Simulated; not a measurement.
# C2H7ClSi2: energies of removing a hydrogen, by script

Wanted for C2H7ClSi2: energies of removing a hydrogen.

All numbers are computed with the Python package of the program. Level of theory: r2SCAN/def2-TZVP.

## (1) Starting point

Bond lengths: Si1–C2 1.791 Å, C2–C3 1.321 Å, C3–Si4 1.907 Å, C3–Cl5 1.787 Å, Si1–H6 1.550 Å, Si1–H7 1.498 Å, Si1–H8 1.425 Å, C2–H9 1.130 Å, Si4–H10 1.460 Å, Si4–H11 1.543 Å, Si4–H12 1.440 Å. Angles (14 of 18 angles, heavy atoms first): Si1–C2–C3 128.4°, C2–C3–Si4 130.9°, C2–C3–Cl5 116.0°, Si4–C3–Cl5 113.1°, Si1–C2–H9 113.0°, C3–C2–H9 118.7°, C2–Si1–H6 108.7°, C2–Si1–H7 110.2°, C2–Si1–H8 112.3°, C3–Si4–H10 107.7°, C3–Si4–H11 104.7°, C3–Si4–H12 113.4°, H6–Si1–H7 106.1°, H6–Si1–H8 109.6°.

The script holds or builds the structure itself.

## (2) Script

Contents of c2h7clsi2.py:

```python
from dataclasses import dataclass

import dft as az


@dataclass
class Options:
    basis_set: str = "def2-TZVP"
    functional: str = "r2scan"


settings = Options()


def energy(molecule, charge=0, unpaired=0):
    calc = molecule.calculation().basis(gaussian=settings.basis_set).functional(settings.functional)
    if charge:
        calc = calc.charge(charge)
    if unpaired:
        calc = calc.spin("collinear", total=unpaired)
    report = calc.run(threads=1).report
    if report["published_state_doubts"]:
        print("  doubts:", report["published_state_doubts"])
    return report["free_energy_ev"]

def without(molecule, index):
    rest = az.Crystal.molecule()
    for i, site in enumerate(molecule.cartesian_sites):
        if i != index:
            rest = rest.atom(site.symbol, site.position_ang)
    return rest

geometry = (
    az.Crystal.molecule()
    .atom("Si", (-1.8187, 0.3511, -0.1827))
    .atom("C", (-0.3925, 0.6843, 0.8481))
    .atom("C", (0.843, 0.2381, 0.7078))
    .atom("Si", (1.6257, -0.8712, -0.632))
    .atom("Cl", (2.0112, 0.7633, 1.9545))
    .atom("H", (-2.9909, 1.2519, 0.2838))
    .atom("H", (-1.5339, 0.7427, -1.6))
    .atom("H", (-2.2164, -1.0161, -0.1296))
    .atom("H", (-0.6316, 1.35, 1.7294))
    .atom("H", (1.5389, -0.1589, -1.9035))
    .atom("H", (0.6819, -2.0871, -0.7337))
    .atom("H", (2.9603, -1.3034, -0.3081))
)

whole = energy(geometry, 0)
hydrogen = energy(az.Crystal.molecule().atom("H", (0, 0, 0)), 0, 1)
print(f"E(molecule) = {whole:.5f} eV, E(H) = {hydrogen:.5f} eV")
for index in [11, 8]:
    radical = energy(without(geometry, index), 0, 1)
    print(f"H{index}: homolysis {23.060548 * (radical + hydrogen - whole):.1f} kcal/mol")
```

## (3) Launch

Command:

```console
python c2h7clsi2.py
```

Log:

```text
E(molecule) = -30462.77052 eV, E(H) = -13.60370 eV
H11: homolysis 92.6 kcal/mol
H8: homolysis 103.7 kcal/mol
```

It took 84 s on 1 thread of Arm Neoverse V2, shared host; peak memory 0.45 GiB.

## (4) What the script built

Run 4 starts from these 11 atoms:

```xyz
11

Si   -1.819    0.351   -0.183
C    -0.393    0.684    0.848
C     0.843    0.238    0.708
Si    1.626   -0.871   -0.632
Cl    2.011    0.763    1.954
H    -2.991    1.252    0.284
H    -1.534    0.743   -1.600
H    -2.216   -1.016   -0.130
H     1.539   -0.159   -1.903
H     0.682   -2.087   -0.734
H     2.960   -1.303   -0.308
```

## (5) The runs side by side

From the records of these 4 runs:

```csv
run,system,unpaired or total moment,energy (eV),<S²>,SCF cycles,CPU time (s)
1,C2H7ClSi2,not set,-30462.7705,0.00,17,15
2,H,1,-13.6037,0.75,8,0.25
3,C2H6ClSi2,1,-30445.1527,0.75,22,34
4,C2H6ClSi2,1,-30444.6682,0.77,24,34
```

Totals carry meaning only in balanced differences at one level of theory.

## (6) Results

```
                                              quantity                                value
weakest bond to hydrogen among those tried (homolysis)  H11 (counted from 0), 92.6 kcal/mol
                                         runs compared                                    4
```

In words: The fragments aren't relaxed and zero-point energy is left out, so these aren't bond dissociation enthalpies. All 4 runs converged, in 8 to 24 cycles. The geometry is a force-field or estimated start, not a minimum of this method, and the basis set is short of its limit. All parts are taken at fixed geometry, without zero-point energy.
